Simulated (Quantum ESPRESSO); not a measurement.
**ZrB: phonons at points of the zone under several settings**

```xyz
2
Lattice="1.9614 -1.9857 0.0000 1.9614 1.9857 0.0000 0.0000 0.0000 4.0139" Properties=species:S:1:pos:R:3 pbc="T T T"
Zr    0.0000    0.0000    2.0070
B     1.9614    0.0000    2.0070
```

The cell was built by a generator and needn't be a form met in nature.

All runs used Quantum ESPRESSO 7.5; potentials GBRV 1.5 PBE; k mesh 10 × 10 × 7; relaxed cell; no spin polarisation; cutoff 612 eV; occupations cold, width 0.2 eV.

```csv
level,point,frequencies (cm⁻¹)
PBE,"Γ (0.000, 0.000, 0.000)",391i 0 0 0 439 440
PBE,"A (0.500, 0.500, 0.500)",415i 29 30 244 458 458
PBE,"R (0.000, 0.500, 0.500)",?
```

Problem. What stands in the row left open?

Solution. Frequencies 335i 142 188 235 464 504 cm⁻¹.

Values marked i are imaginary: the cell is unstable against those modes at that level, or the meshes are too thin.

Caveats: the mesh is thin for the phonons of a metal; some modes are imaginary; the cell relaxed to another space group than the one typed; the q point doesn't lie on the k mesh, which can shift a metal's frequencies strongly unless the mesh is converged (some runs).

For the row left open. Caveat: the mesh is thin for the phonons of a metal; some modes are imaginary; the cell relaxed to another space group than the one typed; the q point doesn't lie on the k mesh, which can shift a metal's frequencies strongly unless the mesh is converged.

Run times: 3 timed runs behind this (PBE phonon) took 9.3 to 14 min of wall time each, on 4 MPI ranks of Intel Xeon at 2.5 GHz (Skylake/Cascade Lake). The hosts were shared with other jobs, which can slow a run.
